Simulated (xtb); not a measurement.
# GFN2-xTB run of CH7BFNSi (SMILES BNC(F)[SiH3])

We compute a structure relaxation of CH7BFNSi. 

Program for the calculation: xtb 6.7.1.

5 further runs of the same task are left out: 2 that didn't finish, 3 set aside as unsound or not needed.

**1. The structure to begin with**

CH7BFNSi: 12 atoms, total charge 0, spin state singlet. SMILES: `BNC(F)[SiH3]`. Geometry: a rough force-field guess. This is one conformer, not always the lowest. The run starts from this shape.

Bond lengths: B1–N2 1.538 Å, N2–C3 1.460 Å, C3–F4 1.309 Å, C3–Si5 1.889 Å, B1–H6 1.107 Å, B1–H7 1.209 Å, N2–H8 1.037 Å, C3–H9 1.137 Å, Si5–H10 1.502 Å, Si5–H11 1.431 Å, Si5–H12 1.465 Å. Some angles: B1–N2–C3 108.8°, N2–C3–F4 115.1°, N2–C3–Si5 109.6°, F4–C3–Si5 107.1°, B1–N2–H8 112.1°, C3–N2–H8 106.6°, N2–B1–H6 123.6°, N2–B1–H7 115.7°, N2–C3–H9 107.8°, F4–C3–H9 111.6°.

**2. A structure relaxation at GFN2-xTB**

mol.coord reads:

```
$coord
     -2.527697664299     -1.731367075382      2.870116038082  b
     -1.041806012506      0.377567279700      1.532000969234  n
      0.224121518381     -0.691828734225     -0.674821199104  c
     -1.276509997185     -1.345296028121     -2.530532253486  f
      2.547161843383      1.677509880830     -1.990826472293  si
     -1.625353439791     -3.382420790468      3.783609646726  h
     -4.787432164127     -1.424664525355      2.995782825369  h
     -2.214570045449      1.799397215869      0.868896072103  h
      1.424097607518     -2.344961148048     -0.007369931886  h
      4.386999198319      2.397306561700      0.047054180503  h
      3.861088417835      0.601121880243     -4.095603429901  h
      1.175598622130      3.963700546403     -2.734055757109  h
$end
```

Command:

```bash
$ xtb mol.coord --gfn 2 -o --json > out.txt
```

Standard output:

```text
* xtb version 6.7.1
[...]
          :  # basis functions                  33          :
[...]
          :  # electrons                        30          :
[...]
          :  Hamiltonian                  GFN2-xTB          :
[...]
          :  net charge                          0          :
          :  unpaired electrons                  0          :
[...]
   *** convergence criteria satisfied after 12 iterations ***
[...]
   *** GEOMETRY OPTIMIZATION CONVERGED AFTER 21 ITERATIONS ***
[...]
   *** convergence criteria satisfied after 3 iterations ***
[...]
         ::                     SUMMARY                     ::
         :::::::::::::::::::::::::::::::::::::::::::::::::::::
         :: total energy             -16.354426679575 Eh    ::
         :: gradient norm              0.000627575832 Eh/a0 ::
         :: HOMO-LUMO gap              5.001199486170 eV    ::
         ::.................................................::
         :: SCC energy               -16.493778399670 Eh    ::
         :: -> isotropic ES            0.054979294531 Eh    ::
         :: -> anisotropic ES          0.005176895597 Eh    ::
         :: -> anisotropic XC         -0.000162169272 Eh    ::
         :: -> dispersion             -0.006684581709 Eh    ::
         :: repulsion energy           0.139351720095 Eh    ::
         :: add. restraining           0.000000000000 Eh    ::
         :: total charge              -0.000000000000 e     ::
         :::::::::::::::::::::::::::::::::::::::::::::::::::::
[...]
        15        2.0000           -0.3924462             -10.6790 (HOMO)
        16                         -0.2086555              -5.6778 (LUMO)
[...]
     #   Z          covCN         q      C6AA      α(0)
     1   5 b        2.723     0.234    17.901     7.090
     2   7 n        2.623    -0.242    26.327     7.620
     3   6 c        3.488     0.089    20.788     6.795
     4   9 f        0.792    -0.287    12.168     4.121
     5  14 si       3.648     0.449    98.793    19.058
     6   1 h        0.939    -0.111     5.963     3.818
     7   1 h        0.939    -0.110     5.927     3.806
     8   1 h        0.860     0.160     1.333     1.809
     9   1 h        0.924     0.035     2.515     2.480
    10   1 h        0.919    -0.081     4.940     3.476
    11   1 h        0.919    -0.067     4.532     3.330
    12   1 h        0.918    -0.070     4.620     3.362
[...]
molecular dipole:
                 x           y           z       tot (Debye)
 q only:        0.860       0.861       0.135
   full:        0.651       0.747       0.132       2.542
molecular quadrupole (traceless):
[...]
          | TOTAL ENERGY              -16.354426679575 Eh   |
          | GRADIENT NORM               0.000627575832 Eh/α |
          | HOMO-LUMO GAP               5.001199486170 eV   |
           -------------------------------------------------
[...]
```

Standard error:

```text
normal termination of xtb
```

Run time: 0.13 s. Hardware: 1 thread of Intel Xeon Platinum 8488C (Sapphire Rapids), shared host.

Step by step:

| step | energy from the first frame kept (eV) |
| --- | --- |
| 0 | 0.0000 |
| 1 | -0.5744 |
| 2 | -0.8597 |
| 3 | -0.9658 |
| 4 | -1.0402 |
| 5 | -1.0602 |
| 6 | -1.1053 |
| 7 | -1.1153 |
| 8 | -1.1308 |
| 9 | -1.1370 |
| 10 | -1.1404 |
| 11 | -1.1426 |
| 12 | -1.1453 |
| 13 | -1.1482 |
| 14 | -1.1504 |
| 15 | -1.1519 |
| 16 | -1.1527 |
| 17 | -1.1531 |
| 18 | -1.1533 |
| 19 | -1.1535 |
| 20 | -1.1535 |

After the run. Bond lengths: B1–N2 1.382 Å, N2–C3 1.427 Å, C3–F4 1.403 Å, C3–Si5 1.929 Å, B1–H6 1.171 Å, B1–H7 1.169 Å, N2–H8 1.010 Å, C3–H9 1.095 Å, Si5–H10 1.462 Å, Si5–H11 1.459 Å, Si5–H12 1.463 Å. Some angles: B1–N2–C3 127.3°, N2–C3–F4 108.8°, N2–C3–Si5 112.8°, F4–C3–Si5 107.7°, B1–N2–H8 120.8°, C3–N2–H8 111.9°, N2–B1–H6 118.8°, N2–B1–H7 118.6°, N2–C3–H9 108.8°, F4–C3–H9 104.9°.

**3. What came out**

Level: GFN2-xTB.

```
                      quantity          value
       total energy at the end   -16.35443 Eh
                 dipole moment         2.54 D
                   HOMO energy      -10.68 eV
                   LUMO energy       -5.68 eV
                 HOMO–LUMO gap        5.00 eV
             dispersion energy  -17.55 kJ/mol
mean polarisability (D4 model)     66.8 bohr³
```

At the final geometry: Bond lengths: B1–N2 1.382 Å, N2–C3 1.427 Å, C3–F4 1.403 Å, C3–Si5 1.929 Å, B1–H6 1.171 Å, B1–H7 1.169 Å, N2–H8 1.010 Å, C3–H9 1.095 Å, Si5–H10 1.462 Å, Si5–H11 1.459 Å, Si5–H12 1.463 Å. Some angles: B1–N2–C3 127.3°, N2–C3–F4 108.8°, N2–C3–Si5 112.8°, F4–C3–Si5 107.7°, B1–N2–H8 120.8°, C3–N2–H8 111.9°, N2–B1–H6 118.8°, N2–B1–H7 118.6°, N2–C3–H9 108.8°, F4–C3–H9 104.9°. The optimisation took 21 steps and changed the energy by -1.154 eV. Mulliken charges run from -0.29 on F4 to +0.45 on Si5.
